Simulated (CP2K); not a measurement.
# C2H4Ge (SMILES C#[C][GeH3]) at PM3

Aim: the energy change on altering one bond length of C2H4Ge at PM3, from 2 runs. 

Program for the calculation: CP2K 2026.2.

4 further runs of the same task are left out: 2 that didn't finish, 2 set aside as unsound or not needed.

## 1. Starting point

C2H4Ge: 7 atoms, total charge 0, spin state singlet. SMILES: `C#[C][GeH3]`. The shape is that of a PBE0-D4/def2-TZVP optimisation.

Bond lengths: C1–C2 1.205 Å, C2–Ge3 1.899 Å, C1–H4 1.066 Å, Ge3–H5 1.533 Å, Ge3–H6 1.533 Å, Ge3–H7 1.533 Å. Angles: C1–C2–Ge3 180.0°, C2–C1–H4 180.0°, C2–Ge3–H5 108.7°, C2–Ge3–H6 108.7°, C2–Ge3–H7 108.7°, H5–Ge3–H6 110.3°, H5–Ge3–H7 110.3°, H6–Ge3–H7 110.3°.

## 2. The energy at PM3

Contents of qs.inp:

```
&GLOBAL
  PROJECT_NAME qs
  RUN_TYPE ENERGY
  PRINT_LEVEL MEDIUM
&END

&FORCE_EVAL
  METHOD QUICKSTEP
  &DFT
    &QS
      METHOD PM3
      EPS_DEFAULT 1.0E-10
      &SE
        &COULOMB
          CUTOFF [angstrom] 50
          RC_RANGE [angstrom] 0
        &END
        &EXCHANGE
          CUTOFF [angstrom] 50
          RC_RANGE [angstrom] 0
        &END
      &END
    &END
    &POISSON
      PERIODIC NONE
      POISSON_SOLVER ANALYTIC
    &END
    &SCF
      SCF_GUESS ATOMIC
      EPS_SCF 1.0E-06
      MAX_SCF 80
      ADDED_MOS 8
      &DIAGONALIZATION
        ALGORITHM STANDARD
      &END
      &MIXING
        METHOD DIRECT_P_MIXING
        ALPHA 0.4
      &END
    &END
    &PRINT
      &MOMENTS
        PERIODIC F
        REFERENCE COM
        MAX_MOMENT 1
      &END
      &MO ON
        ENERGIES T
        OCCUPATION_NUMBERS T
        NDIGITS 6
        &EACH
          QS_SCF 0
        &END
        ADD_LAST NUMERIC
      &END
      &HIRSHFELD OFF
      &END
    &END
  &END
  &SUBSYS
    &CELL
      ABC 13.2 14.7 12.5
      PERIODIC NONE
    &END
    &COORD
      C     -0.810400    -1.833500     0.129100
      C     -0.318200    -0.736700     0.047700
      Ge     0.458400     0.991600    -0.081000
      H     -1.245800    -2.803700     0.201200
      H      0.128400     1.576300    -1.459100
      H     -0.127400     1.876400     1.025300
      H      1.976100     0.861500     0.091000
    &END
    &TOPOLOGY
      &CENTER_COORDINATES
      &END
    &END
  &END
&END
```

Launch:

```console
$ OMP_NUM_THREADS=1 cp2k.psmp qs.inp > qs.out
```

Output:

```text
CP2K| version string:                                       CP2K version 2026.2
[...]
 GLOBAL| Method name                                                        CP2K
[...]
 GLOBAL| Run type                                                         ENERGY
[...]
                             - Atoms:                                          7
[...]
                             - Spherical basis functions:                     16
[...]
 Number of electrons:                                                         16
[...]
     1 P_Mix/Diag. 0.40E+00    0.0     0.97163858       -10.0976817177 -1.01E+01
[...]
    16 DIIS/Diag.  0.74E-07    0.0     0.00000009       -14.0847245384 -4.33E-13
  *** SCF run converged in    16 steps ***
  Core-core repulsion energy [eV]:                            569.53201775423020
  Core Hamiltonian energy [eV]:                              -570.59365533771540
  Two-electron integral energy [eV]:                         -764.40641669185368
  Electronic energy [eV]:                                    -952.79686368364207
  Total energy [eV]:                                         -383.26484592941193
  Atomic reference energy [eV]:                               386.50821351489435
  Heat of formation [kcal/mol]:                                74.79383926734901
[...]
 SE_DIPOLE| Moment [Debye]         -0.30272901      -0.67247949       0.05023108
 SE_DIPOLE| Derivative [a.u.]       0.00000000       0.00000000       0.00000000
 ENERGY| Total FORCE_EVAL ( QS ) energy [hartree]            -14.084724538442330
[...]
```

It took 0.95 s on 1 thread of Intel Xeon 6975P-C (Granite Rapids), shared host; peak memory 0.18 GiB.

## 3. The distorted shape, same level

Contents of job.inp:

```
&GLOBAL
  PROJECT job
  RUN_TYPE ENERGY
  PRINT_LEVEL MEDIUM
&END
&FORCE_EVAL
  METHOD QS
  &DFT
    # Quickstep
    &QS
      METHOD PM3
      EPS_DEFAULT 1.0E-10
      &SE
        &COULOMB
          CUTOFF [angstrom] 50
          RC_RANGE [angstrom] 0
        &END
        &EXCHANGE
          CUTOFF [angstrom] 50
          RC_RANGE [angstrom] 0
        &END
      &END
    &END
    &POISSON
      PERIODIC NONE
      POISSON_SOLVER ANALYTIC
    &END
    &SCF
      SCF_GUESS ATOMIC
      EPS_SCF 1.0E-06
      MAX_SCF 80
      ADDED_MOS 8
      &DIAGONALIZATION
        ALGORITHM STANDARD
      &END
      &MIXING
        METHOD DIRECT_P_MIXING
        ALPHA 0.4
      &END
    &END
    # extra output
    &PRINT
      &MOMENTS
        PERIODIC F
        REFERENCE COM
        MAX_MOMENT 1
      &END
      &MO ON
        ENERGIES T
        OCCUPATION_NUMBERS T
        NDIGITS 6
        &EACH
          QS_SCF 0
        &END
        ADD_LAST NUMERIC
      &END
      &HIRSHFELD OFF
      &END
    &END
  &END
  # atoms, cell and kinds
  &SUBSYS
    &CELL
      ABC 13.5 14.7 12.5
      PERIODIC NONE
    &END
    &COORD
      C     -1.113905    -1.807483     0.094704
      C     -0.621705    -0.710683     0.013304
      Ge     0.154895     1.017617    -0.115396
      H     -1.549305    -2.777683     0.166804
      H     -0.175105     1.602317    -1.493496
      H     -0.430905     1.902417     0.990904
      H      1.976100     0.861500     0.091000
    &END
    &TOPOLOGY
      &CENTER_COORDINATES
      &END
    &END
  &END
&END
```

Launch:

```console
$ OMP_NUM_THREADS=1 cp2k.psmp job.inp > job.out
```

Output:

```text
CP2K| version string:                                       CP2K version 2026.2
[...]
 GLOBAL| Method name                                                        CP2K
[...]
 GLOBAL| Run type                                                         ENERGY
[...]
                             - Atoms:                                          7
[...]
                             - Spherical basis functions:                     16
[...]
 Number of electrons:                                                         16
[...]
     1 P_Mix/Diag. 0.40E+00    0.0     0.97162100       -10.1282785419 -1.01E+01
[...]
    16 DIIS/Diag.  0.13E-06    0.0     0.00000030       -14.0599561641 -2.22E-12
  *** SCF run converged in    16 steps ***
  Core-core repulsion energy [eV]:                            563.79030159233048
  Core Hamiltonian energy [eV]:                              -569.93489061565435
  Two-electron integral energy [eV]:                         -752.89255033038512
  Electronic energy [eV]:                                    -946.38116578084680
  Total energy [eV]:                                         -382.59086418851638
  Atomic reference energy [eV]:                               386.50821351489435
  Heat of formation [kcal/mol]:                                90.33622867251876
[...]
 SE_DIPOLE| Moment [Debye]         -0.59181045      -0.59652028       0.01129048
 SE_DIPOLE| Derivative [a.u.]       0.00000000       0.00000000       0.00000000
 ENERGY| Total FORCE_EVAL ( QS ) energy [hartree]            -14.059956164130739
[...]
```

It took 0.95 s on 1 thread of Intel Xeon 6975P-C (Granite Rapids), shared host; peak memory 0.18 GiB.

## 4. What came out

At PM3:

```
                                                          quantity          value
                                         first shape: total energy   -14.08472 Eh
                                        first shape: dipole moment         0.74 D
                                          first shape: HOMO energy      -10.78 eV
                                          first shape: LUMO energy       -0.14 eV
                                        first shape: HOMO–LUMO gap       10.64 eV
                                    first shape: heat of formation  74.8 kcal/mol
                                     distorted shape: total energy   -14.05996 Eh
                                    distorted shape: dipole moment         0.84 D
                                      distorted shape: HOMO energy      -10.67 eV
                                      distorted shape: LUMO energy       -0.32 eV
                                    distorted shape: HOMO–LUMO gap       10.34 eV
                                distorted shape: heat of formation  90.3 kcal/mol
energy change with the Ge3–H7 bond stretched from 1.533 to 1.839 Å       0.674 eV
```

What this shows: With the Ge3–H7 bond stretched from 1.533 to 1.839 Å the energy rises by 0.67 eV (15.5 kcal/mol). The first shape isn't relaxed at this level, so the change isn't measured from a minimum.
